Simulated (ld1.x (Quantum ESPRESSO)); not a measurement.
**Bi: generating and testing an ultrasoft potential**

Aim: build the potential from the settings below, then test how well it stands in for the atom: other configurations, scattering, ghost states and the plane-wave cutoff that it needs.

Method: ld1.x (Quantum ESPRESSO) 7.5, LDA (PW92), scalar-relativistic.

### 1 Settings

The settings as typed:

- element: bismuth (Bi, Z = 83)
- type: ultrasoft
- frozen core: [Kr] 4d10 4f14
- valence charge: 23
- reference configuration: 5s2 5p6 5d10 6s2 6p1 (charge +2)
- partial waves: 5s (bound): rcut 1.45, rcutus 1.60 bohr; 6s (bound): rcut 1.45, rcutus 1.60 bohr; 5p (bound): rcut 1.20, rcutus 1.60 bohr; 6p (bound): rcut 1.20, rcutus 1.60 bohr; 5d (bound): rcut 1.30, rcutus 1.70 bohr; 5d channel at -2.65 Ry: rcut 1.30, rcutus 1.70 bohr
- local potential: all-electron potential smoothed inside 1.25 bohr (lloc = -1)
- core correction: not asked for
- augmentation charge: built from norm-conserving waves at rcut, not smoothed further

The outer shells as boxes (Hund's rule for the drawing; the calculation is spin-unpolarised):

```
[Kr] core
4d [↑↓][↑↓][↑↓][↑↓][↑↓]
4f [↑↓][↑↓][↑↓][↑↓][↑↓][↑↓][↑↓]
5s [↑↓]
5p [↑↓][↑↓][↑↓]
5d [↑↓][↑↓][↑↓][↑↓][↑↓]
6s [↑↓]
6p [↑ ][  ][  ]
```

### 2 The generation run

Bi.in reads:

```
 &input
   title='Bi', zed=83., rel=1, dft='PW', iswitch=3,
   config='[Xe] 4f14 5d10 6s2 6p1',
   nld=3, rlderiv=1.85, eminld=-15.0, emaxld=5.0, deld=0.04
 /
 &inputp
   pseudotype=3, tm=.true., lloc=-1, rcloc=1.25,
   nlcc=.false.,
   file_pseudopw='Bi.UPF', file_wfcaegen='ae.wfc', file_wfcncgen='nc.wfc', file_beta='beta', file_chi='chi', file_wfcusgen='us.wfc'
 /
6
5S  1  0   2.00   0.00  1.45  1.60  0.0
6S  2  0   2.00   0.00  1.45  1.60  0.0
5P  2  1   6.00   0.00  1.20  1.60  0.0
6P  3  1   1.00   0.00  1.20  1.60  0.0
5D  3  2  10.00   0.00  1.30  1.70  0.0
5D  3  2   0.00  -2.65  1.30  1.70  0.0
 &test
   configts(1)='5s2 5p6 5d10 6s2 6p1'
 /
```

On the command line:

```console
$ ld1.x < Bi.in > Bi.out
```

The output, Bi.out (without the banner and most projector matrices):

```text
     Program LD1 v.7.5
     --------------------------- All-electron run ----------------------------

     Bi
     scalar relativistic calculation

     atomic number is 83.00
     dft =PW   lsd =0 sic =0 latt =0  beta=0.20 tr2=1.0E-14
     Exchange-correlation= PW
                           (   1   4   0   0   0   0   0)
     mesh =1283 r(mesh) = 100.09897 a.u. xmin = -7.00 dx = 0.01250
     1 Ry =  13.60569312 eV, c = 137.03599908

     n l     nl                  e(Ry)          e(Ha)          e(eV)
     1 0     1S 1( 2.00)     -6661.6150     -3330.8075    -90635.8897
     2 0     2S 1( 2.00)     -1198.0687      -599.0343    -16300.5547
     2 1     2P 1( 6.00)     -1025.2182      -512.6091    -13948.8041
     3 0     3S 1( 2.00)      -290.1619      -145.0809     -3947.8534
     3 1     3P 1( 6.00)      -240.7984      -120.3992     -3276.2296
     4 0     4S 1( 2.00)       -67.5462       -33.7731      -919.0132
     4 1     4P 1( 6.00)       -51.3720       -25.6860      -698.9518
     3 2     3D 1(10.00)      -191.2006       -95.6003     -2601.4162
     5 0     5S 1( 2.00)       -12.9139        -6.4569      -175.7022
     5 1     5P 1( 6.00)        -8.3508        -4.1754      -113.6188
     4 2     4D 1(10.00)       -32.8995       -16.4497      -447.6203
     4 3     4F 1(14.00)       -12.5438        -6.2719      -170.6675
     5 2     5D 1(10.00)        -3.2869        -1.6435       -44.7212
     6 0     6S 1( 2.00)        -2.2872        -1.1436       -31.1191
     6 1     6P 1( 1.00)        -1.4364        -0.7182       -19.5432

     final scf error:  3.4E-15 reached in  23 iterations

     Etot =  -43036.875206 Ry,  -21518.437603 Ha, -585546.517025 eV

     Ekin =   48823.061317 Ry,   24411.530658 Ha,  664271.589598 eV
     Encl = -107511.829368 Ry,  -53755.914684 Ha,-1462772.957469 eV
     Eh   =   16417.154992 Ry,    8208.577496 Ha,  223366.772780 eV
     Exc  =    -765.262147 Ry,    -382.631074 Ha,  -10411.921934 eV

     normalization and overlap integrals

     s(1S/1S) =  1.000000  <r> =   0.0158  <r2> =    0.0003  r(max) =   0.0096
     s(2S/2S) =  1.000000  <r> =   0.0665  <r2> =    0.0052  r(max) =   0.0561
     s(2P/2P) =  1.000000  <r> =   0.0606  <r2> =    0.0045  r(max) =   0.0471
     s(3S/3S) =  1.000000  <r> =   0.1717  <r2> =    0.0337  r(max) =   0.1582
     s(3P/3P) =  1.000000  <r> =   0.1738  <r2> =    0.0350  r(max) =   0.1582
     s(4S/4S) =  1.000000  <r> =   0.3773  <r2> =    0.1606  r(max) =   0.3565
     s(4P/4P) =  1.000000  <r> =   0.4029  <r2> =    0.1844  r(max) =   0.3748
     s(3D/3D) =  1.000000  <r> =   0.1575  <r2> =    0.0290  r(max) =   0.1295
     s(5S/5S) =  1.000000  <r> =   0.8299  <r2> =    0.7714  r(max) =   0.7739
     s(5P/5P) =  1.000000  <r> =   0.9472  <r2> =    1.0113  r(max) =   0.8553
     s(4D/4D) =  1.000000  <r> =   0.4227  <r2> =    0.2062  r(max) =   0.3795
     s(4F/4F) =  1.000000  <r> =   0.4410  <r2> =    0.2322  r(max) =   0.3434
     s(5D/5D) =  1.000000  <r> =   1.2271  <r2> =    1.7384  r(max) =   1.0316
     s(6S/6S) =  1.000000  <r> =   2.0640  <r2> =    4.7736  r(max) =   1.8334
     s(6P/6P) =  1.000000  <r> =   2.6031  <r2> =    7.6182  r(max) =   2.2675

     ------------------------ End of All-electron run ------------------------

     --------------------- Generating US pseudopotential ---------------------

      Generating local potential from pseudized AE potential:
      Matching radius rcloc =   1.2500

      Local pseudo, rcloc= 1.260 Estimated cut-off energy=    15.40 Ry

      Wfc   5S  rcut= 1.464  Using Troullier-Martins method
      Wfc-us  5S rcutus= 1.618  Estimated cut-off energy=    22.53 Ry

      Wfc   6S  rcut= 1.464  Using Troullier-Martins method
      Wfc-us  6S rcutus= 1.618  Estimated cut-off energy=    45.90 Ry

      Wfc   5P  rcut= 1.199  Using Troullier-Martins method
      Wfc-us  5P rcutus= 1.618  Estimated cut-off energy=    33.60 Ry

      Wfc   6P  rcut= 1.199  Using Troullier-Martins method
      Wfc-us  6P rcutus= 1.618  Estimated cut-off energy=    62.71 Ry

      Wfc   5D  rcut= 1.292  Using Troullier-Martins method
      Wfc-us  5D rcutus= 1.701  Estimated cut-off energy=    41.21 Ry

      Wfc   5D  rcut= 1.292  Using Troullier-Martins method
      Wfc-us  5D rcutus= 1.701  Estimated cut-off energy=    45.85 Ry

     ------------------- End of pseudopotential generation -------------------

     [... the all-electron block is printed once more ...]


     Computing logarithmic derivative in   1.84491

       Warning: n=1, l=0 expected 0 nodes, found 1
       Setting wfc to zero for this iteration
       (This warning will only be printed once per wavefunction)

       Warning: n=2, l=1 expected 0 nodes, found 1
       Setting wfc to zero for this iteration
       (This warning will only be printed once per wavefunction)

     Computing logarithmic derivative in   1.84491
     Computing the partial wave expansion
     R is outside the sphere for l=    0 j= 0.00
     R is outside the sphere for l=    0 j= 0.00
     R is outside the sphere for l=    1 j= 0.00
     R is outside the sphere for l=    1 j= 0.00
     R is outside the sphere for l=    2 j= 0.00
     R is outside the sphere for l=    2 j= 0.00

     ---------------------- Testing the pseudopotential ----------------------

     Bi
     scalar relativistic calculation

     atomic number is 83.00   valence charge is 23.00
     dft =PW   lsd =0 sic =0 latt =0  beta=0.20 tr2=1.0E-14
     mesh =1283 r(mesh) = 100.09897 xmin = -7.00 dx = 0.01250

     n l     nl             e AE (Ry)        e PS (Ry)    De AE-PS (Ry)
     1 0     5S   1( 2.00)      -12.91388      -13.21231        0.29844  !
     2 1     5P   1( 6.00)       -8.35083       -8.62124        0.27041  !
     3 2     5D   1(10.00)       -3.28695       -3.52803        0.24108  !
     2 0     6S   1( 2.00)       -2.28721       -1.93493       -0.35228  !
     3 1     6P   1( 1.00)       -1.43640       -1.35975       -0.07665  !

     eps = 4.8E-15  iter = 33

     Etot =  -43036.875206 Ry,  -21518.437603 Ha, -585546.517025 eV
     Etotps =  -427.945035 Ry,    -213.972518 Ha,   -5822.488824 eV

     Ekin =     102.937380 Ry,      51.468690 Ha,    1400.534409 eV
     Encl =    -879.990436 Ry,    -439.995218 Ha,  -11972.879830 eV
     Ehrt =     319.306065 Ry,     159.653032 Ha,    4344.380331 eV
     Ecxc =     -31.882515 Ry,     -15.941257 Ha,    -433.783714 eV
     Epseu=      61.684471 Ry,      30.842235 Ha,     839.259981 eV

     ---------------------- End of pseudopotential test ----------------------
```

It took 4 s on 1 thread of Neoverse-V1, shared host. This counts the later configuration tests of the new file too.

Partial waves on a coarse radial grid (AE all-electron, PS pseudo):

| r (bohr) | 5d AE | 5d PS | 6s AE | 6s PS |
| --- | --- | --- | --- | --- |
| 0.085 | 0.3458 | 0.0016 | 0.0690 | 0.3556 |
| 0.170 | 0.0636 | 0.0127 | 0.0902 | 0.6798 |
| 0.255 | -0.4046 | 0.0412 | -0.2356 | 0.9451 |
| 0.340 | -0.5159 | 0.0924 | -0.2366 | 1.1304 |
| 0.425 | -0.3247 | 0.1682 | -0.0081 | 1.2235 |
| 0.510 | -0.0052 | 0.2665 | 0.2360 | 1.2222 |
| 0.595 | 0.3209 | 0.3816 | 0.3870 | 1.1337 |
| 0.680 | 0.5940 | 0.5054 | 0.4233 | 0.9728 |
| 0.765 | 0.7950 | 0.6277 | 0.3651 | 0.7603 |
| 0.850 | 0.9254 | 0.7384 | 0.2441 | 0.5189 |
| 0.935 | 0.9960 | 0.8287 | 0.0904 | 0.2708 |
| 1.020 | 1.0200 | 0.8922 | -0.0733 | 0.0349 |
| 1.105 | 1.0097 | 0.9254 | -0.2315 | -0.1751 |
| 1.190 | 0.9758 | 0.9287 | -0.3748 | -0.3517 |
| 1.275 | 0.9264 | 0.9055 | -0.4984 | -0.4929 |
| 1.360 | 0.8677 | 0.8616 | -0.6002 | -0.6012 |
| 1.445 | 0.8043 | 0.8041 | -0.6806 | -0.6821 |
| 1.530 | 0.7394 | 0.7402 | -0.7407 | -0.7411 |
| 1.615 | 0.6753 | 0.6755 | -0.7828 | -0.7828 |
| 1.700 | 0.6135 | 0.6135 | -0.8088 | -0.8088 |
| 1.785 | 0.5549 | 0.5549 | -0.8211 | -0.8211 |
| 1.870 | 0.5000 | 0.5000 | -0.8218 | -0.8218 |
| 1.955 | 0.4491 | 0.4491 | -0.8131 | -0.8131 |
| 2.040 | 0.4024 | 0.4024 | -0.7966 | -0.7966 |
| 2.125 | 0.3596 | 0.3596 | -0.7740 | -0.7740 |
| 2.210 | 0.3207 | 0.3207 | -0.7469 | -0.7469 |

(Part 1 of 2 ends here.)
